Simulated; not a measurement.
# C2H7AlSi: the cost of one run

All numbers are computed with an electronic-structure code through its Python package. The levels of theory stand in the script.

**1. Starting point**

Bond lengths: C1–Si2 1.805 Å, Si2–C3 1.842 Å, Si2–Al4 2.369 Å, C3–Al4 1.886 Å, C1–H5 1.147 Å, C1–H6 1.104 Å, C1–H7 1.115 Å, Si2–H8 1.490 Å, C3–H9 1.135 Å, C3–H10 1.136 Å, Al4–H11 1.644 Å. Angles (14 of 21 angles, heavy atoms first): C1–Si2–C3 114.8°, C1–Si2–Al4 109.2°, C3–Si2–Al4 51.4°, Si2–C3–Al4 78.9°, Si2–Al4–C3 49.7°, C1–Si2–H8 122.8°, C3–Si2–H8 122.3°, Al4–Si2–H8 107.7°, Si2–C1–H5 110.9°, Si2–C1–H6 114.5°, Si2–C1–H7 111.1°, Si2–C3–H9 115.4°, Si2–C3–H10 115.8°, Al4–C3–H9 115.2°.

The script holds or builds the structure itself.

**2. The script**

The input, methods_c2h7alsi.py:

```python
"""C2H7AlSi at several levels of theory."""

from dataclasses import dataclass
from pathlib import Path

import dft as az
from ase import Atoms
import numpy as np


@dataclass(frozen=True)
class Settings:
    basis: str = "cc-pVDZ"


opts = Settings()

atoms = Atoms(["C", "Si", "C", "Al", "H", "H", "H", "H", "H", "H", "H"], positions=[
    [-1.0436, 1.3156, -0.1801],
    [0.3994, 0.3379, -0.6507],
    [1.2134, -0.558, 0.7375],
    [0.0851, -1.9036, 0.0483],
    [-0.9207, 2.4088, -0.5056],
    [-1.2587, 1.322, 0.9023],
    [-1.9569, 0.9686, -0.7174],
    [0.9334, 0.307, -2.041],
    [2.325, -0.747, 0.6103],
    [0.9924, -0.1617, 1.7788],
    [-0.7033, -3.3467, 0.0383],
])
c2h7alsi = az.Crystal.molecule_from_ase(atoms)

model = c2h7alsi.calculation().basis(gaussian=opts.basis)

print("functional    E (Ha)        dipole (D)   HOMO (eV)  LUMO (eV)")
for name in ["r2scan0", "revpbe", "hf", "lc_wpbe"]:
    r = model.functional(name).forces().orbitals().run(threads=1, runs_dir="runs").report
    lines = Path(r["orbitals_path"]).read_text().splitlines()
    field_of = lambda key: [line.split("=")[1].strip() for line in lines if line.startswith(key)]
    orbitals = [(27.211386 * float(e), s, float(n)) for e, s, n in zip(field_of("Ene="), field_of("Spin="), field_of("Occup="))]
    homo = max(e for e, _, n in orbitals if n > 0.5)
    lumo = min(e for e, _, n in orbitals if n < 0.5)
    dipole = 4.803205 * np.linalg.norm(r["charge_distribution"]["dipole_moment_e_ang"])
    print(f"{name:10s} {r['free_energy_ev'] / 27.211386246:14.6f} {dipole:9.3f} {homo:11.3f} {lumo:10.3f}")
```

**3. The calls as engine input**

The package turns the script's settings into the engine's input (first run):

```yaml
crystal:
  periodic: [false, false, false]
  atoms:
    - { symbol: C, position_ang: [-1.0436, 1.3156, -0.1801] }
    - { symbol: Si, position_ang: [0.3994, 0.3379, -0.6507] }
    - { symbol: C, position_ang: [1.2134, -0.558, 0.7375] }
    - { symbol: Al, position_ang: [0.0851, -1.9036, 0.0483] }
    - { symbol: H, position_ang: [-0.9207, 2.4088, -0.5056] }
    - { symbol: H, position_ang: [-1.2587, 1.322, 0.9023] }
    - { symbol: H, position_ang: [-1.9569, 0.9686, -0.7174] }
    - { symbol: H, position_ang: [0.9334, 0.307, -2.041] }
    - { symbol: H, position_ang: [2.325, -0.747, 0.6103] }
    - { symbol: H, position_ang: [0.9924, -0.1617, 1.7788] }
    - { symbol: H, position_ang: [-0.7033, -3.3467, 0.0383] }
basis:
  gaussian:
    orbitals: cc-pVDZ
hamiltonian:
  xc: r2scan0
output:
  orbitals: {}
  forces: true
```

**4. The run**

Run with:

```bash
> python methods_c2h7alsi.py
```

**Question.** How long does this script take on 1 thread of Arm Neoverse V2, shared host, and how much memory does it need?

About 16 s, with a peak of 0.28 GiB.
